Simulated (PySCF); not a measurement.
# CH₇NO₂Si: core binding energies at several levels of theory, part 2 of 3

PySCF 2.14.0. Atoms count from 0.

## Step 6: X-ray photoelectron lines: PBE, X2C

The job: settings as JSON, then the geometry in Å.

```
{"job": {"kind": "xps", "xc": "PBE"}, "charge": 0, "multiplicity": 1}
C      1.852161     0.043012    -0.294261
N      0.551012     0.559407     0.048606
Si    -0.934286    -0.287557    -0.012446
O     -1.959004     0.368071    -1.137168
O     -1.822946    -0.182204     1.393205
H      2.268843     0.496895    -1.211939
H      2.592111     0.187203     0.513872
H      1.786469    -1.040644    -0.477548
H      0.521905     1.565698     0.173275
H     -0.567293    -1.695920    -0.330132
H     -2.884477     0.382602    -0.875297
H     -1.365771    -0.423870     2.203032
```

Level: delta-SCF UKS PBE, pcX-2 on the ionised atom, pcseg-1 elsewhere, spin-free X2C.

Standard output:

```text
ground state, core basis on atom 0 (C), 140 functions
  cycle   1  E = -537.11599173  |g| = 1.08e+00
  cycle   2  E = -536.43956711  |g| = 2.11e+00
  cycle   3  E = -537.33538034  |g| = 1.51e-01
  cycle   4  E = -537.33838769  |g| = 1.09e-01
  cycle   5  E = -537.34092035  |g| = 2.40e-02
  cycle   6  E = -537.34105006  |g| = 8.28e-03
  cycle   7  E = -537.34106488  |g| = 1.52e-03
  cycle   8  E = -537.34106469  |g| = 5.49e-04
  cycle   9  E = -537.34106583  |g| = 2.82e-04
  E(ground) = -537.34204806 Eh
hole in C 1s of atom 0
  cycle   1  E = -526.10853231  |g| = 1.52e+00
  cycle   2  E = -523.63400752  |g| = 2.60e+00
  cycle   3  E = -526.33115277  |g| = 8.55e-01
  cycle   4  E = -526.56154606  |g| = 4.89e-01
  cycle   5  E = -526.64774132  |g| = 1.05e-01
  cycle   6  E = -526.65215690  |g| = 3.22e-02
  cycle   7  E = -526.65254823  |g| = 1.51e-02
  cycle   8  E = -526.65262967  |g| = 4.17e-03
  cycle   9  E = -526.65263703  |g| = 1.13e-03
  cycle  10  E = -526.65263635  |g| = 6.12e-04
  cycle  11  E = -526.65263664  |g| = 1.34e-04
  E(ion) = -526.65351388 Eh   <S^2> = 0.7608   hole on atom = 1.000   binding energy = 290.850 eV
ground state, core basis on atom 1 (N), 140 functions
  cycle   1  E = -537.35512505  |g| = 9.11e-02
  cycle   2  E = -537.35488366  |g| = 4.05e-02
  cycle   3  E = -537.35452195  |g| = 5.87e-02
  cycle   4  E = -537.35521393  |g| = 4.34e-03
  cycle   5  E = -537.35521722  |g| = 8.64e-04
  cycle   6  E = -537.35521703  |g| = 2.15e-04
  E(ground) = -537.35603119 Eh
hole in N 1s of atom 1
  cycle   1  E = -521.81981599  |g| = 1.89e+00
  cycle   2  E = -520.78217078  |g| = 2.36e+00
  cycle   3  E = -522.43582775  |g| = 4.74e-01
  cycle   4  E = -522.46161427  |g| = 3.87e-01
  cycle   5  E = -522.51657758  |g| = 7.80e-02
  cycle   6  E = -522.51868879  |g| = 2.58e-02
  cycle   7  E = -522.51892823  |g| = 6.40e-03
  cycle   8  E = -522.51894346  |g| = 1.41e-03
  cycle   9  E = -522.51894463  |g| = 4.32e-04
  E(ion) = -522.51969089 Eh   <S^2> = 0.7584   hole on atom = 1.000   binding energy = 403.717 eV
ground state, core basis on atom 2 (Si), 151 functions
  cycle   1  E = -537.42702416  |g| = 2.74e-01
  cycle   2  E = -537.42682989  |g| = 7.79e-02
  cycle   3  E = -537.42660412  |g| = 7.64e-02
  cycle   4  E = -537.42767964  |g| = 2.37e-02
  cycle   5  E = -537.42780162  |g| = 3.13e-03
  cycle   6  E = -537.42780401  |g| = 1.04e-03
  cycle   7  E = -537.42780500  |g| = 1.56e-04
  E(ground) = -537.42842004 Eh
hole in Si 1s of atom 2
  cycle   1  E = -468.58384246  |g| = 4.42e+00
  cycle   2  E = -468.24448144  |g| = 2.51e+00
  cycle   3  E = -468.95761551  |g| = 1.18e+00
  cycle   4  E = -469.55722121  |g| = 4.81e-01
  cycle   5  E = -469.63515534  |g| = 1.78e-01
  cycle   6  E = -469.64958868  |g| = 4.22e-02
  cycle   7  E = -469.64997856  |g| = 2.75e-02
  cycle   8  E = -469.65026291  |g| = 5.12e-03
  cycle   9  E = -469.65027336  |g| = 1.32e-03
  cycle  10  E = -469.65027511  |g| = 4.66e-04
  E(ion) = -469.65089266 Eh   <S^2> = 0.7513   hole on atom = 1.000   binding energy = 1844.320 eV
hole in Si 2p of atom 2
  cycle   1  E = -533.17607194  |g| = 1.24e+00
  cycle   2  E = -532.80516560  |g| = 1.40e+00
  cycle   3  E = -533.38628877  |g| = 4.81e-01
  cycle   4  E = -533.48254379  |g| = 1.59e-01
  cycle   5  E = -533.49147358  |g| = 5.65e-02
  cycle   6  E = -533.49265931  |g| = 2.89e-02
  cycle   7  E = -533.49300455  |g| = 3.87e-03
  cycle   8  E = -533.49300967  |g| = 1.58e-03
  cycle   9  E = -533.49301067  |g| = 2.98e-04
  E(ion) = -533.49359756 Eh   <S^2> = 0.7516   hole on atom = 1.002   binding energy = 107.072 eV
  2p3/2 = 106.841 eV   2p1/2 = 107.466 eV
ground state, core basis on atom 3 (O), 140 functions
  cycle   1  E = -537.37249111  |g| = 1.15e-01
  cycle   2  E = -537.37206239  |g| = 5.97e-02
  cycle   3  E = -537.37164975  |g| = 7.73e-02
  cycle   4  E = -537.37273112  |g| = 7.71e-03
  cycle   5  E = -537.37274618  |g| = 1.74e-03
  cycle   6  E = -537.37274636  |g| = 5.56e-04
  cycle   7  E = -537.37274795  |g| = 6.42e-05
  E(ground) = -537.37390910 Eh
hole in O 1s of atom 3
  cycle   1  E = -516.81938874  |g| = 2.24e+00
  cycle   2  E = -514.46960767  |g| = 2.74e+00
  cycle   3  E = -517.18227558  |g| = 9.77e-01
  cycle   4  E = -517.50314043  |g| = 5.28e-01
  cycle   5  E = -517.60842505  |g| = 2.02e-01
  cycle   6  E = -517.62254905  |g| = 9.26e-02
  cycle   7  E = -517.62577587  |g| = 1.83e-02
  cycle   8  E = -517.62590222  |g| = 6.13e-03
  cycle   9  E = -517.62591789  |g| = 1.45e-03
  cycle  10  E = -517.62591899  |g| = 5.23e-04
  cycle  11  E = -517.62592012  |g| = 6.82e-05
  E(ion) = -517.62696881 Eh   <S^2> = 0.7563   hole on atom = 1.000   binding energy = 537.342 eV
```

Wall time 17 s (1 thread of Arm Neoverse V2, shared host); peak memory 0.55 GiB.

The holes in one table. −ε is the ground-state orbital energy:

```csv
hole,stands for,environment,ΔSCF (eV; 2p as the shell's mean),−ε (eV),⟨S²⟩
C1s on C0,C0,methyl carbon bonded to N,290.85,269.8,0.761
N1s on N1,N1,"nitrogen bonded to C, Si, H",403.72,380.3,0.758
Si1s on Si2,Si2,"silicon bonded to N, 2 O, H",1844.32,1784.0,0.751
Si2p on Si2,Si2,"silicon bonded to N, 2 O, H",107.05,94.4,0.752
O1s on O3,"O3, O4","oxygen bonded to Si, H",537.34,510.3,0.756
```

Each hole run stands for the others of its class of like atoms.

With the spin-orbit splitting: Si2 2p3/2 106.84, 2p1/2 107.47 eV. The table gives each 2p level as the mean over the whole 2p shell (two parts 2p3/2, one part 2p1/2), which differs a little from the single hole in the log.

## Step 7: X-ray photoelectron lines: HF, X2C

Settings changed since step 6:

```diff
@@ -1,2 +1,2 @@
-{"job": {"kind": "xps", "xc": "PBE"}, "charge": 0, "multiplicity": 1}
+{"job": {"kind": "xps", "xc": "HF"}, "charge": 0, "multiplicity": 1}
 C      1.852161     0.043012    -0.294261
```

Level: delta-SCF UKS HF, pcX-2 on the ionised atom, pcseg-1 elsewhere, spin-free X2C.

Standard output:

```text
ground state, core basis on atom 0 (C), 140 functions
  cycle   1  E = -535.69510356  |g| = 6.56e-01
  cycle   2  E = -535.77006269  |g| = 3.55e-01
  cycle   3  E = -535.79338294  |g| = 6.07e-02
  cycle   4  E = -535.79442618  |g| = 1.02e-02
  cycle   5  E = -535.79445965  |g| = 3.30e-03
  cycle   6  E = -535.79446261  |g| = 8.05e-04
  cycle   7  E = -535.79446290  |g| = 2.26e-04
  E(ground) = -535.79446290 Eh
hole in C 1s of atom 0
  cycle   1  E = -524.53176131  |g| = 1.49e+00
  cycle   2  E = -524.89034591  |g| = 7.42e-01
  cycle   3  E = -525.06743702  |g| = 1.05e-01
  cycle   4  E = -525.07202948  |g| = 2.45e-02
  cycle   5  E = -525.07259885  |g| = 1.61e-02
  cycle   6  E = -525.07305204  |g| = 9.07e-03
  cycle   7  E = -525.07327231  |g| = 2.50e-03
  cycle   8  E = -525.07328661  |g| = 6.73e-04
  cycle   9  E = -525.07328719  |g| = 2.80e-04
  E(ion) = -525.07328719 Eh   <S^2> = 0.7888   hole on atom = 1.000   binding energy = 291.738 eV
ground state, core basis on atom 1 (N), 140 functions
  cycle   1  E = -535.81117853  |g| = 3.30e-02
  cycle   2  E = -535.81129445  |g| = 5.73e-03
  cycle   3  E = -535.81130092  |g| = 2.94e-03
  cycle   4  E = -535.81130268  |g| = 4.12e-04
  E(ground) = -535.81130268 Eh
hole in N 1s of atom 1
  cycle   1  E = -520.26515498  |g| = 1.85e+00
  cycle   2  E = -520.68149726  |g| = 1.02e+00
  cycle   3  E = -520.95454555  |g| = 1.12e-01
  cycle   4  E = -520.95878643  |g| = 2.42e-02
  cycle   5  E = -520.95921708  |g| = 1.48e-02
  cycle   6  E = -520.95946217  |g| = 6.59e-03
  cycle   7  E = -520.95953217  |g| = 1.96e-03
  cycle   8  E = -520.95953781  |g| = 6.94e-04
  cycle   9  E = -520.95953839  |g| = 2.79e-04
  E(ion) = -520.95953839 Eh   <S^2> = 0.7752   hole on atom = 1.000   binding energy = 404.137 eV
ground state, core basis on atom 2 (Si), 151 functions
  cycle   1  E = -535.88628961  |g| = 8.30e-02
  cycle   2  E = -535.88682982  |g| = 1.54e-02
  cycle   3  E = -535.88686718  |g| = 6.54e-03
  cycle   4  E = -535.88687641  |g| = 1.23e-03
  cycle   5  E = -535.88687693  |g| = 3.69e-04
  E(ground) = -535.88687693 Eh
hole in Si 1s of atom 2
  cycle   1  E = -466.91378784  |g| = 4.32e+00
  cycle   2  E = -467.82637003  |g| = 1.00e+00
  cycle   3  E = -467.92922755  |g| = 1.37e-01
  cycle   4  E = -467.93497369  |g| = 5.02e-02
  cycle   5  E = -467.93597566  |g| = 8.01e-03
  cycle   6  E = -467.93602846  |g| = 3.32e-03
  cycle   7  E = -467.93604264  |g| = 1.40e-03
  cycle   8  E = -467.93604593  |g| = 7.37e-04
  cycle   9  E = -467.93604676  |g| = 3.23e-04
  E(ion) = -467.93604676 Eh   <S^2> = 0.7535   hole on atom = 1.000   binding energy = 1849.036 eV
hole in Si 2p of atom 2
  cycle   1  E = -531.63247518  |g| = 1.21e+00
  cycle   2  E = -531.89412706  |g| = 4.15e-01
  cycle   3  E = -531.93058602  |g| = 6.07e-02
  cycle   4  E = -531.93193746  |g| = 2.27e-02
  cycle   5  E = -531.93220742  |g| = 6.52e-03
  cycle   6  E = -531.93225440  |g| = 3.19e-03
  cycle   7  E = -531.93227094  |g| = 1.45e-03
  cycle   8  E = -531.93227454  |g| = 7.22e-04
  cycle   9  E = -531.93227537  |g| = 2.78e-04
  E(ion) = -531.93227537 Eh   <S^2> = 0.7558   hole on atom = 1.002   binding energy = 107.610 eV
  2p3/2 = 107.404 eV   2p1/2 = 107.999 eV
ground state, core basis on atom 3 (O), 140 functions
  cycle   1  E = -535.82983276  |g| = 3.68e-02
  cycle   2  E = -535.82996171  |g| = 7.97e-03
  cycle   3  E = -535.82997179  |g| = 4.50e-03
  cycle   4  E = -535.82997538  |g| = 5.79e-04
  cycle   5  E = -535.82997556  |g| = 1.76e-04
  E(ground) = -535.82997556 Eh
hole in O 1s of atom 3
  cycle   1  E = -515.26988747  |g| = 2.20e+00
  cycle   2  E = -515.80431236  |g| = 1.12e+00
  cycle   3  E = -516.06312189  |g| = 9.73e-02
  cycle   4  E = -516.06574707  |g| = 2.15e-02
  cycle   5  E = -516.06606452  |g| = 1.26e-02
  cycle   6  E = -516.06620360  |g| = 4.74e-03
  cycle   7  E = -516.06622944  |g| = 1.30e-03
  cycle   8  E = -516.06623156  |g| = 4.84e-04
  E(ion) = -516.06623156 Eh   <S^2> = 0.7676   hole on atom = 1.000   binding energy = 537.799 eV
```

It took 17 s on 1 thread of Arm Neoverse V2, shared host; peak memory 0.55 GiB.

Binding energies by hole, beside the orbital energy of the ground state; the difference holds orbital relaxation and, for a density functional, its self-interaction error:

```csv
hole,stands for,environment,ΔSCF (eV; 2p as the shell's mean),−ε (eV),⟨S²⟩
C1s on C0,C0,methyl carbon bonded to N,291.74,306.5,0.789
N1s on N1,N1,"nitrogen bonded to C, Si, H",404.14,423.0,0.775
Si1s on Si2,Si2,"silicon bonded to N, 2 O, H",1849.04,1876.8,0.753
Si2p on Si2,Si2,"silicon bonded to N, 2 O, H",107.60,115.8,0.756
O1s on O3,"O3, O4","oxygen bonded to Si, H",537.80,559.5,0.768
```

Each hole run stands for the others of its class of like atoms.

With the spin-orbit splitting: Si2 2p3/2 107.40, 2p1/2 108.00 eV. The table gives each 2p level as the mean over the whole 2p shell (two parts 2p3/2, one part 2p1/2), which differs a little from the single hole in the log.

## Step 8: Core-electron binding energies: SCAN, X2C

Settings changed since step 7:

```diff
@@ -1,2 +1,2 @@
-{"job": {"kind": "xps", "xc": "HF"}, "charge": 0, "multiplicity": 1}
+{"job": {"kind": "xps", "basis": "pcX-1"}, "charge": 0, "multiplicity": 1}
 C      1.852161     0.043012    -0.294261
```

Method: delta-SCF UKS SCAN, pcX-1 on the ionised atom, pcseg-1 elsewhere, spin-free X2C.

Standard output:

```text
ground state, core basis on atom 0 (C), 119 functions
  cycle   1  E = -537.46043743  |g| = 9.83e-01
  cycle   2  E = -537.11338635  |g| = 1.64e+00
  cycle   3  E = -537.64277473  |g| = 1.16e-01
  cycle   4  E = -537.64487579  |g| = 6.84e-02
  cycle   5  E = -537.64590414  |g| = 1.33e-02
  cycle   6  E = -537.64594418  |g| = 4.52e-03
  cycle   7  E = -537.64594900  |g| = 1.21e-03
  cycle   8  E = -537.64594993  |g| = 4.32e-04
  E(ground) = -537.69139876 Eh
hole in C 1s of atom 0
  cycle   1  E = -526.37881664  |g| = 1.50e+00
  cycle   2  E = -525.49836488  |g| = 1.92e+00
  cycle   3  E = -526.84736108  |g| = 4.32e-01
  cycle   4  E = -526.88322645  |g| = 3.29e-01
  cycle   5  E = -526.92274380  |g| = 6.56e-02
  cycle   6  E = -526.92431647  |g| = 2.07e-02
  cycle   7  E = -526.92447246  |g| = 9.16e-03
  cycle   8  E = -526.92451212  |g| = 3.33e-03
  cycle   9  E = -526.92452290  |g| = 1.10e-03
  cycle  10  E = -526.92452421  |g| = 3.45e-04
  E(ion) = -526.96870099 Eh   <S^2> = 0.7697   hole on atom = 1.000   binding energy = 291.779 eV
ground state, core basis on atom 1 (N), 119 functions
  cycle   1  E = -537.64593192  |g| = 5.20e-02
  cycle   2  E = -537.64537526  |g| = 7.17e-02
  cycle   3  E = -537.64646167  |g| = 7.90e-03
  cycle   4  E = -537.64646814  |g| = 5.45e-03
  cycle   5  E = -537.64647578  |g| = 6.96e-04
  cycle   6  E = -537.64647606  |g| = 2.32e-04
  E(ground) = -537.69058213 Eh
hole in N 1s of atom 1
  cycle   1  E = -522.08386756  |g| = 1.86e+00
  cycle   2  E = -521.44569641  |g| = 2.05e+00
  cycle   3  E = -522.71667048  |g| = 4.27e-01
  cycle   4  E = -522.75542561  |g| = 2.51e-01
  cycle   5  E = -522.77804862  |g| = 5.77e-02
  cycle   6  E = -522.77923671  |g| = 1.62e-02
  cycle   7  E = -522.77932476  |g| = 6.81e-03
  cycle   8  E = -522.77934299  |g| = 1.52e-03
  cycle   9  E = -522.77934388  |g| = 7.67e-04
  cycle  10  E = -522.77934305  |g| = 1.65e-04
  E(ion) = -522.82250191 Eh   <S^2> = 0.7640   hole on atom = 1.000   binding energy = 404.581 eV
ground state, core basis on atom 2 (Si), 131 functions
  cycle   1  E = -537.74833600  |g| = 1.87e-01
  cycle   2  E = -537.74791107  |g| = 7.03e-02
  cycle   3  E = -537.74772139  |g| = 7.09e-02
  cycle   4  E = -537.74881317  |g| = 9.53e-03
  cycle   5  E = -537.74882614  |g| = 2.69e-03
  cycle   6  E = -537.74882760  |g| = 3.72e-04
  E(ground) = -537.75260706 Eh
hole in Si 1s of atom 2
  cycle   1  E = -468.79294075  |g| = 4.35e+00
  cycle   2  E = -468.92397877  |g| = 2.12e+00
  cycle   3  E = -469.43426506  |g| = 8.95e-01
  cycle   4  E = -469.78281401  |g| = 3.30e-01
  cycle   5  E = -469.82166724  |g| = 9.85e-02
  cycle   6  E = -469.82581097  |g| = 2.71e-02
  cycle   7  E = -469.82588909  |g| = 2.25e-02
  cycle   8  E = -469.82609507  |g| = 3.32e-03
  cycle   9  E = -469.82609882  |g| = 1.38e-03
  cycle  10  E = -469.82610038  |g| = 2.38e-04
  E(ion) = -469.83819030 Eh   <S^2> = 0.7519   hole on atom = 1.000   binding energy = 1848.045 eV
hole in Si 2p of atom 2
  cycle   1  E = -533.45456555  |g| = 1.23e+00
  cycle   2  E = -533.33300255  |g| = 1.11e+00
  cycle   3  E = -533.69627684  |g| = 3.68e-01
  cycle   4  E = -533.75489896  |g| = 1.08e-01
  cycle   5  E = -533.75908858  |g| = 3.43e-02
  cycle   6  E = -533.75958716  |g| = 1.27e-02
  cycle   7  E = -533.75964045  |g| = 5.89e-03
  cycle   8  E = -533.75965303  |g| = 1.53e-03
  cycle   9  E = -533.75965434  |g| = 2.71e-04
  E(ion) = -533.77420827 Eh   <S^2> = 0.7513   hole on atom = 1.003   binding energy = 108.258 eV
  2p3/2 = 108.031 eV   2p1/2 = 108.653 eV
ground state, core basis on atom 3 (O), 119 functions
  cycle   1  E = -537.64726320  |g| = 3.69e-02
  cycle   2  E = -537.64719792  |g| = 3.53e-02
  cycle   3  E = -537.64744360  |g| = 1.29e-02
  cycle   4  E = -537.64747072  |g| = 4.04e-03
  cycle   5  E = -537.64747542  |g| = 9.56e-04
  cycle   6  E = -537.64747443  |g| = 2.29e-04
  E(ground) = -537.69091752 Eh
hole in O 1s of atom 3
  cycle   1  E = -517.06406536  |g| = 2.21e+00
  cycle   2  E = -515.27304389  |g| = 2.48e+00
  cycle   3  E = -517.50366954  |g| = 8.76e-01
  cycle   4  E = -517.77703662  |g| = 4.27e-01
  cycle   5  E = -517.84938113  |g| = 1.42e-01
  cycle   6  E = -517.85649231  |g| = 6.57e-02
  cycle   7  E = -517.85809829  |g| = 1.30e-02
  cycle   8  E = -517.85816023  |g| = 4.71e-03
  cycle   9  E = -517.85817123  |g| = 1.18e-03
  cycle  10  E = -517.85817176  |g| = 4.89e-04
  E(ion) = -517.90314980 Eh   <S^2> = 0.7606   hole on atom = 1.000   binding energy = 538.453 eV
```

Wall time 22 s (1 thread of Arm Neoverse V2, shared host); peak memory 0.55 GiB.

The holes in one table. −ε is the ground-state orbital energy:

```csv
hole,stands for,environment,ΔSCF (eV; 2p as the shell's mean),−ε (eV),⟨S²⟩
C1s on C0,C0,methyl carbon bonded to N,291.78,274.2,0.770
N1s on N1,N1,"nitrogen bonded to C, Si, H",404.58,385.3,0.764
Si1s on Si2,Si2,"silicon bonded to N, 2 O, H",1848.05,1794.2,0.752
Si2p on Si2,Si2,"silicon bonded to N, 2 O, H",108.24,96.9,0.751
O1s on O3,"O3, O4","oxygen bonded to Si, H",538.45,516.1,0.761
```

Each hole run stands for the others of its class of like atoms.

With the spin-orbit splitting: Si2 2p3/2 108.03, 2p1/2 108.65 eV. The table gives each 2p level as the mean over the whole 2p shell (two parts 2p3/2, one part 2p1/2), which differs a little from the single hole in the log.

## Step 9: X-ray photoelectron lines: SCAN, X2C

Settings changed since step 8:

```diff
@@ -1,2 +1,2 @@
-{"job": {"kind": "xps", "basis": "pcX-1"}, "charge": 0, "multiplicity": 1}
+{"job": {"kind": "xps", "basis": "def2-TZVP"}, "charge": 0, "multiplicity": 1}
 C      1.852161     0.043012    -0.294261
```

Method: delta-SCF UKS SCAN, def2-TZVP on the ionised atom, pcseg-1 elsewhere, spin-free X2C.

Standard output:

```text
ground state, core basis on atom 0 (C), 126 functions
  cycle   1  E = -537.47743491  |g| = 9.86e-01
  cycle   2  E = -537.12532307  |g| = 1.65e+00
  cycle   3  E = -537.66203300  |g| = 1.14e-01
  cycle   4  E = -537.66407258  |g| = 6.68e-02
  cycle   5  E = -537.66506366  |g| = 1.40e-02
  cycle   6  E = -537.66511097  |g| = 4.77e-03
  cycle   7  E = -537.66511471  |g| = 1.28e-03
  cycle   8  E = -537.66511316  |g| = 4.75e-04
  E(ground) = -537.71091357 Eh
hole in C 1s of atom 0
  cycle   1  E = -526.39724470  |g| = 1.46e+00
  cycle   2  E = -525.57770393  |g| = 1.77e+00
  cycle   3  E = -526.84218726  |g| = 4.52e-01
  cycle   4  E = -526.89458091  |g| = 3.07e-01
  cycle   5  E = -526.92880960  |g| = 6.18e-02
  cycle   6  E = -526.93027381  |g| = 2.00e-02
  cycle   7  E = -526.93042441  |g| = 9.24e-03
  cycle   8  E = -526.93046316  |g| = 3.41e-03
  cycle   9  E = -526.93047507  |g| = 1.30e-03
  cycle  10  E = -526.93047666  |g| = 8.33e-04
  cycle  11  E = -526.93047613  |g| = 3.50e-04
  E(ion) = -526.97469314 Eh   <S^2> = 0.7688   hole on atom = 1.000   binding energy = 292.147 eV
ground state, core basis on atom 1 (N), 126 functions
  cycle   1  E = -537.67850201  |g| = 2.19e-02
  cycle   2  E = -537.67846903  |g| = 2.51e-02
  cycle   3  E = -537.67860541  |g| = 4.74e-03
  cycle   4  E = -537.67860803  |g| = 2.45e-03
  cycle   5  E = -537.67861058  |g| = 6.17e-04
  cycle   6  E = -537.67860977  |g| = 1.58e-04
  E(ground) = -537.72292486 Eh
hole in N 1s of atom 1
  cycle   1  E = -522.11143008  |g| = 1.81e+00
  cycle   2  E = -521.50517422  |g| = 1.88e+00
  cycle   3  E = -522.70729213  |g| = 4.78e-01
  cycle   4  E = -522.76809783  |g| = 2.53e-01
  cycle   5  E = -522.79105535  |g| = 5.73e-02
  cycle   6  E = -522.79226251  |g| = 1.53e-02
  cycle   7  E = -522.79234503  |g| = 5.70e-03
  cycle   8  E = -522.79235881  |g| = 1.66e-03
  cycle   9  E = -522.79236126  |g| = 7.09e-04
  cycle  10  E = -522.79236209  |g| = 2.04e-04
  E(ion) = -522.83529715 Eh   <S^2> = 0.7635   hole on atom = 1.000   binding energy = 405.113 eV
ground state, core basis on atom 2 (Si), 128 functions
  cycle   1  E = -537.71143676  |g| = 7.07e-02
  cycle   2  E = -537.71119684  |g| = 7.72e-02
  cycle   3  E = -537.71225074  |g| = 1.70e-02
  cycle   4  E = -537.71230488  |g| = 3.00e-03
  cycle   5  E = -537.71230523  |g| = 1.06e-03
  cycle   6  E = -537.71230548  |g| = 4.15e-04
  E(ground) = -537.71684017 Eh
hole in Si 1s of atom 2
  cycle   1  E = -468.74229005  |g| = 2.95e+00
  cycle   2  E = -468.75196132  |g| = 1.80e+00
  cycle   3  E = -469.30648429  |g| = 8.33e-01
  cycle   4  E = -469.63981797  |g| = 2.22e-01
  cycle   5  E = -469.65598189  |g| = 8.55e-02
  cycle   6  E = -469.65924834  |g| = 2.11e-02
  cycle   7  E = -469.65937497  |g| = 1.18e-02
  cycle   8  E = -469.65943381  |g| = 2.58e-03
  cycle   9  E = -469.65943626  |g| = 8.10e-04
  cycle  10  E = -469.65943757  |g| = 1.79e-04
  E(ion) = -469.67194745 Eh   <S^2> = 0.7517   hole on atom = 1.000   binding energy = 1851.596 eV
hole in Si 2p of atom 2
  cycle   1  E = -533.42351351  |g| = 1.19e+00
  cycle   2  E = -533.25217937  |g| = 1.11e+00
  cycle   3  E = -533.64894567  |g| = 4.13e-01
  cycle   4  E = -533.72316361  |g| = 1.10e-01
  cycle   5  E = -533.72774448  |g| = 3.08e-02
  cycle   6  E = -533.72815216  |g| = 1.13e-02
  cycle   7  E = -533.72819578  |g| = 4.64e-03
  cycle   8  E = -533.72820423  |g| = 1.46e-03
  cycle   9  E = -533.72820457  |g| = 3.13e-04
  E(ion) = -533.74468890 Eh   <S^2> = 0.7514   hole on atom = 1.003   binding energy = 108.088 eV
  2p3/2 = 107.866 eV   2p1/2 = 108.477 eV
ground state, core basis on atom 3 (O), 126 functions
  cycle   1  E = -537.69446172  |g| = 5.36e-02
  cycle   2  E = -537.69354216  |g| = 8.91e-02
  cycle   3  E = -537.69492141  |g| = 8.53e-03
  cycle   4  E = -537.69493707  |g| = 2.22e-03
  cycle   5  E = -537.69493923  |g| = 9.15e-04
  cycle   6  E = -537.69493564  |g| = 2.21e-04
  E(ground) = -537.73866796 Eh
hole in O 1s of atom 3
  cycle   1  E = -517.10467960  |g| = 2.13e+00
  cycle   2  E = -515.29190435  |g| = 2.26e+00
  cycle   3  E = -517.46657628  |g| = 9.48e-01
  cycle   4  E = -517.81952830  |g| = 3.86e-01
  cycle   5  E = -517.87379141  |g| = 1.60e-01
  cycle   6  E = -517.88312749  |g| = 6.96e-02
  cycle   7  E = -517.88492891  |g| = 1.44e-02
  cycle   8  E = -517.88500780  |g| = 4.68e-03
  cycle   9  E = -517.88501828  |g| = 1.17e-03
  cycle  10  E = -517.88501995  |g| = 5.42e-04
  cycle  11  E = -517.88501960  |g| = 1.19e-04
  E(ion) = -517.92985504 Eh   <S^2> = 0.7605   hole on atom = 1.000   binding energy = 539.025 eV
```

Run time: 24 s. Hardware: 1 thread of Arm Neoverse V2, shared host; peak memory 0.55 GiB.

Binding energies by hole, beside the orbital energy of the ground state; the difference holds orbital relaxation and, for a density functional, its self-interaction error:

```csv
hole,stands for,environment,ΔSCF (eV; 2p as the shell's mean),−ε (eV),⟨S²⟩
C1s on C0,C0,methyl carbon bonded to N,292.15,274.2,0.769
N1s on N1,N1,"nitrogen bonded to C, Si, H",405.11,385.4,0.764
Si1s on Si2,Si2,"silicon bonded to N, 2 O, H",1851.60,1795.0,0.752
Si2p on Si2,Si2,"silicon bonded to N, 2 O, H",108.07,96.8,0.751
O1s on O3,"O3, O4","oxygen bonded to Si, H",539.03,516.3,0.760
```

Each hole run stands for the others of its class of like atoms.

With the spin-orbit splitting: Si2 2p3/2 107.87, 2p1/2 108.48 eV. The table gives each 2p level as the mean over the whole 2p shell (two parts 2p3/2, one part 2p1/2), which differs a little from the single hole in the log.

[end of part 2 of 3]
